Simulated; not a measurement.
**Zn2Mo: a trial structure relaxed**

Where does Zn2Mo go from the start given, Cu2Sb type (P4/nmm, No. 129)?

Computed with an electronic-structure code (DFT PBE, scalar-relativistic, plane waves, PAW, unless a step's input says otherwise).

### 1 The structure to begin with

Symmetry: P4/nmm, No. 129, tetragonal system. The conventional cell has a = 3.732 Å, b = 3.732 Å, c = 5.695 Å, α = 90.00°, β = 90.00°, γ = 90.00°. Zn (site symmetry -4m2) is surrounded by 8 Zn at 2.42 to 2.64 Å and 4 Mo at 2.53 Å. Zn (site symmetry 4mm) has 4 Zn at 2.42 Å and 5 Mo at 2.45 to 2.64 Å as nearest neighbours. Mo (site symmetry 4mm) is surrounded by 9 Zn at 2.45 to 2.64 Å.

As a file:

```xyz
6
Lattice="3.7322 0.0000 0.0000 0.0000 3.7322 0.0000 0.0000 0.0000 5.6946" Properties=species:S:1:pos:R:3 pbc="T T T"
Zn    0.0000    0.0000    0.0000
Zn    1.8661    1.8661    0.0000
Zn    0.0000    1.8661    1.5376
Zn    1.8661    0.0000    4.1571
Mo    0.0000    1.8661    3.9862
Mo    1.8661    0.0000    1.7084
```

### 2 Quick check of gap, pressure and forces

input.yaml

```yaml
crystal:
  lattice:
    - [3.7322257417, 0.0, 0.0]
    - [0.0, 3.7322257417, 0.0]
    - [0.0, 0.0, 5.6946360201]
  atoms:
    - { symbol: Zn, position: [0.0, 0.0, 0.0] }
    - { symbol: Zn, position: [0.5, 0.5, 0.0] }
    - { symbol: Zn, position: [0.0, 0.5, 0.27] }
    - { symbol: Zn, position: [0.5, 0.0, 0.73] }
    - { symbol: Mo, position: [0.0, 0.5, 0.7] }
    - { symbol: Mo, position: [0.5, 0.0, 0.3] }
basis:
  ecutwfc: 420
kpoints:
  mp_grid: { grid: [6, 6, 4] }
hamiltonian:
  xc: pbe
scf:
  occupations: { method: gaussian, width: 0.1 }
  lower_state_search: "off"
output:
  forces: true
  stress: true
  eigenvalues: true
```

The run is started by

```bash
dft run input.yaml --threads 1 --pin off --max-ram 2560MiB --backend cpu --events-out ev --progress --plain --runs-dir out
```

Standard output, shortened:

```text
Warning: RAYON_NUM_THREADS=1 ignored (pool sized by the plan → 1); use --threads N
[...]
Pseudopotentials: kind: paw
Pseudopotential: Zn, paw, valence charge 12, recommended cutoff 420 eV (normal), Zn.paw
Pseudopotential: Mo, paw, valence charge 14, recommended cutoff 420 eV (normal), Mo.paw
Functional definition: PBE
[...]
Crystal: 6 atoms, lattice volume = 79.323 Å³
Basis set: ecut = 420 eV, 1555 PW (Γ), exchange–correlation on 50×50×80 points (8 copies of the dense FFT grid, shifted against one another)
Bands: 46, of which v1, the nominal top of the filled ones, is band 38 counted from 1 (37 counted from 0)
Symmetry: 16 space group operations
Space group: P4/nmm (ITA 129), of the structure as read, at distance tolerance 4.3e-5 Å
[...]
SCF converged after 9 iterations
Free energy (F): -23183.901715 eV
[...]
E sigma→0 (E₀):  -23183.888075 eV
Entropy (-TS):   -0.027280 eV (-4.547 meV/atom)
Fermi energy:    16.952019 eV
[...]
--- Forces (eV/Å), atoms counted from 1 ---
  atom   1  Zn    -0.00000000     0.00000000     0.00000000
  atom   2  Zn     0.00000000     0.00000000    -0.00000000
  atom   3  Zn     0.00000000     0.00000000     0.35328920
  atom   4  Zn    -0.00000000     0.00000000    -0.35328920
  atom   5  Mo    -0.00000000     0.00000000    -3.08272848
  atom   6  Mo     0.00000000     0.00000000     3.08272848
[...]
--- Stress (GPa, compression-positive) ---
       25.029886      -0.000000       0.000000
       -0.000000      25.029886       0.000000
        0.000000       0.000000      40.988843
  P = ⅓ Tr σ = 30.3495 GPa (303.495 kbar)
--- Band table (eV; the first three rows and the last of 30) ---
[...]
```

It took 6.3 s on 1 thread of Intel Xeon Platinum 8375C at 2.90GHz (Ice Lake), shared host; peak memory 0.45 GiB.

The probe gives pressure 30.3 GPa, largest force 3.08 eV/Å, gap on this mesh none (metal). Stress or forces are large, so a loose relaxation on a coarse mesh comes first.

[end of part 1 of 4]
